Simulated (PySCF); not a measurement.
# C8H4Ta: ligand-field states

Wanted: ligand-field states for C8H4Ta.

Computed with PySCF 2.14.0 and routines of our own; the level stands in each step. Atoms count from 0.

### 1 The system as given

13 atoms, charge 0, states of the metal's open shell are computed; geometry from: model geometry, bond lengths from ionic radii.

### 2 Ligand-field states: state-averaged CASSCF

What the job is given:

```
{"job": {"kind": "lf", "basis": {"metal": "x2c-TZVPall", "ligand": "x2c-SVPall"}, "nevpt": true}, "charge": 0, "metal": "Ta", "open_shell": "d1"}
Ta     0.000000     0.000000     0.000000
C      1.143153     1.143153     1.143154
C      1.847521     1.847521     1.847521
H      2.465285     2.465285     2.465286
C     -1.143153    -1.143153     1.143154
C     -1.847521    -1.847521     1.847521
H     -2.465285    -2.465285     2.465286
C     -1.143153     1.143153    -1.143154
C     -1.847521     1.847521    -1.847521
H     -2.465285     2.465285    -2.465286
C      1.143153    -1.143153    -1.143154
C      1.847521    -1.847521    -1.847521
H      2.465285    -2.465285    -2.465286
```

Level: state-averaged CASSCF of the metal d shell, SC-NEVPT2 on the averaged canonical orbitals, state-interaction spin-orbit coupling.

Run with:

```
OMP_NUM_THREADS=1 python lf_run.py task.json out
```

The driver reads the jobs from task.json and runs them one after another.

The program printed:

```text
basis functions 213, electrons 125, active (1e, 5o)
stage 1: DIIS on the effective Fock matrix, level shift 0.30
cycle   1  E = -15905.7527231662  dE = -1.591e+04  max|g| = 2.371e-01
cycle   2  E = -15903.5628931055  dE =  2.190e+00  max|g| = 3.161e-01
cycle   3  E = -15904.5169487483  dE = -9.541e-01  max|g| = 7.536e-01
cycle   4  E = -15905.1619187854  dE = -6.450e-01  max|g| = 3.717e-01
cycle   5  E = -15905.3393333708  dE = -1.774e-01  max|g| = 2.156e-01
cycle   6  E = -15905.4166947484  dE = -7.736e-02  max|g| = 1.385e-01
cycle   7  E = -15905.4627644442  dE = -4.607e-02  max|g| = 1.074e-01
cycle   8  E = -15905.7789563549  dE = -3.162e-01  max|g| = 4.293e-01
cycle   9  E = -15905.9520625984  dE = -1.731e-01  max|g| = 2.502e-01
cycle  10  E = -15906.0882745471  dE = -1.362e-01  max|g| = 4.801e-01
cycle  11  E = -15906.4327641600  dE = -3.445e-01  max|g| = 4.599e-01
...
cycle  37  E = -15906.7216154355  dE = -1.494e-03  max|g| = 6.824e-03
cycle  38  E = -15906.7220277333  dE = -4.123e-04  max|g| = 3.933e-03
cycle  39  E = -15906.7221694651  dE = -1.417e-04  max|g| = 2.562e-03
cycle  40  E = -15906.7222055255  dE = -3.606e-05  max|g| = 9.461e-04
cycle  41  E = -15906.7222182003  dE = -1.267e-05  max|g| = 7.125e-04
cycle  42  E = -15906.7222205543  dE = -2.354e-06  max|g| = 3.138e-04
cycle  43  E = -15906.7222208916  dE = -3.373e-07  max|g| = 1.401e-04
cycle  44  E = -15906.7222209752  dE = -8.361e-08  max|g| = 5.587e-05
cycle  45  E = -15906.7222209959  dE = -2.073e-08  max|g| = 1.785e-05
cycle  46  E = -15906.7222209999  dE = -4.002e-09  max|g| = 1.329e-05
cycle  47  E = -15906.7222210007  dE = -8.004e-10  max|g| = 4.748e-06
converged average energy = -15906.7222210007

 mult deg   label        CASSCF/cm-1   NEVPT2/cm-1
   2   2   2E                  0.1           0.1
   2   3   2T2             13825.1       12327.0

spin-orbit levels / cm-1
      0.00  x2  2E 0.99
      0.22  x2  2E 0.99
  11398.43  x2  2T2 1.00
  13157.68  x2  2T2 0.99
  13157.79  x2  2T2 0.99
```

Wall time 1.7 min (1 thread of Arm Neoverse N1, shared host); peak memory 0.63 GiB.

Warnings kept with the result: an active orbital is not mainly the metal shell.

An active orbital is only 42 % metal, under the run's own bar for a metal shell, so levels, ζ, ground spin and magnetism of this run may not be those of the metal's shell and are not read here.

### 3 Ligand-field states: state-averaged CASSCF (stretch 1.5)

What the job is given:

```
{"job": {"kind": "lf", "basis": {"metal": "x2c-TZVPall", "ligand": "x2c-SVPall"}, "nevpt": true, "max_cycle": 84}, "charge": 0, "metal": "Ta", "open_shell": "d1"}
Ta     0.000000     0.000000     0.000000
C      1.714730     1.714730     1.714731
C      2.771281     2.771281     2.771281
H      3.697928     3.697928     3.697929
C     -1.714730    -1.714730     1.714731
C     -2.771281    -2.771281     2.771281
H     -3.697928    -3.697928     3.697929
C     -1.714730     1.714730    -1.714731
C     -2.771281     2.771281    -2.771281
H     -3.697928     3.697928    -3.697929
C      1.714730    -1.714730    -1.714731
C      2.771281    -2.771281    -2.771281
H      3.697928    -3.697928    -3.697929
```

Level: state-averaged CASSCF of the metal d shell, SC-NEVPT2 on the averaged canonical orbitals, state-interaction spin-orbit coupling.

The program printed:

```text
basis functions 213, electrons 125, active (1e, 5o)
stage 1: DIIS on the effective Fock matrix, level shift 0.30
cycle   1  E = -15904.1515619356  dE = -1.590e+04  max|g| = 4.032e-01
cycle   2  E = -15904.1572797615  dE = -5.718e-03  max|g| = 5.937e-01
cycle   3  E = -15904.4111293791  dE = -2.538e-01  max|g| = 3.105e-01
cycle   4  E = -15904.6027203808  dE = -1.916e-01  max|g| = 1.611e-01
cycle   5  E = -15904.2698325564  dE =  3.329e-01  max|g| = 7.307e-01
cycle   6  E = -15903.1086350340  dE =  1.161e+00  max|g| = 1.546e+00
cycle   7  E = -15901.5667264344  dE =  1.542e+00  max|g| = 2.403e+00
cycle   8  E = -15900.3154662797  dE =  1.251e+00  max|g| = 3.030e+00
cycle   9  E = -15899.3047143691  dE =  1.011e+00  max|g| = 3.208e+00
cycle  10  E = -15898.6293178282  dE =  6.754e-01  max|g| = 2.922e+00
cycle  11  E = -15897.8645208197  dE =  7.648e-01  max|g| = 3.486e+00
cycle  12  E = -15897.2923006972  dE =  5.722e-01  max|g| = 3.737e+00
cycle  13  E = -15896.8760143530  dE =  4.163e-01  max|g| = 3.110e+00
cycle  14  E = -15896.7393234682  dE =  1.367e-01  max|g| = 2.962e+00
cycle  15  E = -15897.0291616918  dE = -2.898e-01  max|g| = 2.482e+00
stage 2: quasi-Newton rotations from the point of smallest gradient
cycle  17  E = -15904.6460488616  dE = -4.333e-02  max|g| = 1.792e-01
cycle  18  E = -15904.6872311497  dE = -4.118e-02  max|g| = 3.931e-02
cycle  19  E = -15904.6928227029  dE = -5.592e-03  max|g| = 3.519e-02
cycle  20  E = -15904.6962721207  dE = -3.449e-03  max|g| = 2.655e-02
cycle  21  E = -15904.7022344681  dE = -5.962e-03  max|g| = 2.591e-02
cycle  22  E = -15904.7142080113  dE = -1.197e-02  max|g| = 3.741e-02
cycle  23  E = -15904.7207419672  dE = -6.534e-03  max|g| = 3.193e-02
cycle  24  E = -15904.7256168450  dE = -4.875e-03  max|g| = 2.359e-02
cycle  25  E = -15904.7279744981  dE = -2.358e-03  max|g| = 2.639e-02
cycle  26  E = -15904.7326556134  dE = -4.681e-03  max|g| = 2.116e-02
[... 45 cycles left out ...]
cycle  75  E = -15904.7926242662  dE = -1.062e-06  max|g| = 3.277e-04
cycle  76  E = -15904.7926255118  dE = -1.246e-06  max|g| = 2.420e-04
cycle  77  E = -15904.7926267955  dE = -1.284e-06  max|g| = 2.167e-04
cycle  78  E = -15904.7926275841  dE = -7.886e-07  max|g| = 1.782e-04
cycle  79  E = -15904.7926278747  dE = -2.906e-07  max|g| = 1.651e-04
cycle  80  E = -15904.7926280913  dE = -2.166e-07  max|g| = 1.516e-04
cycle  81  E = -15904.7926282689  dE = -1.776e-07  max|g| = 1.381e-04
cycle  82  E = -15904.7926284206  dE = -1.518e-07  max|g| = 1.214e-04
cycle  83  E = -15904.7926286285  dE = -2.079e-07  max|g| = 8.364e-05
cycle  84  E = -15904.7926287637  dE = -1.352e-07  max|g| = 1.333e-04
not converged, last average energy = -15904.7926287637

 mult deg   label        CASSCF/cm-1   NEVPT2/cm-1
   2   1   2D                  0.0           0.0
   2   1   2D                418.1         197.6
   2   1   2D              13003.9         446.7
   2   1   2D               7888.2        5639.1
   2   1   2D               7867.3        5661.2

spin-orbit levels / cm-1
      0.00  x2  2D 0.50 2D 0.46
   2626.39  x2  2D 0.99
   4229.92  x2  2D 0.52 2D 0.48
   6978.47  x2  2D 0.50 2D 0.49
   9196.52  x2  2D 0.48 2D 0.47
```

Run time: 2.4 min. Hardware: 1 thread of Arm Neoverse N1, shared host; peak memory 0.62 GiB.

Why it failed: All coordinates were scaled by 1.50, and on that geometry the run did not converge. The remedy is to restore the coordinates. Numbers from the part that failed are no properties of the molecule.

### 4 What came out

```
           quantity                               value
ligand-field states       no level gives a usable value
               runs  1 failed, 0 ended on unsound input
```

What this shows: Step 2 is set aside: its active space failed the test for the metal's shell.
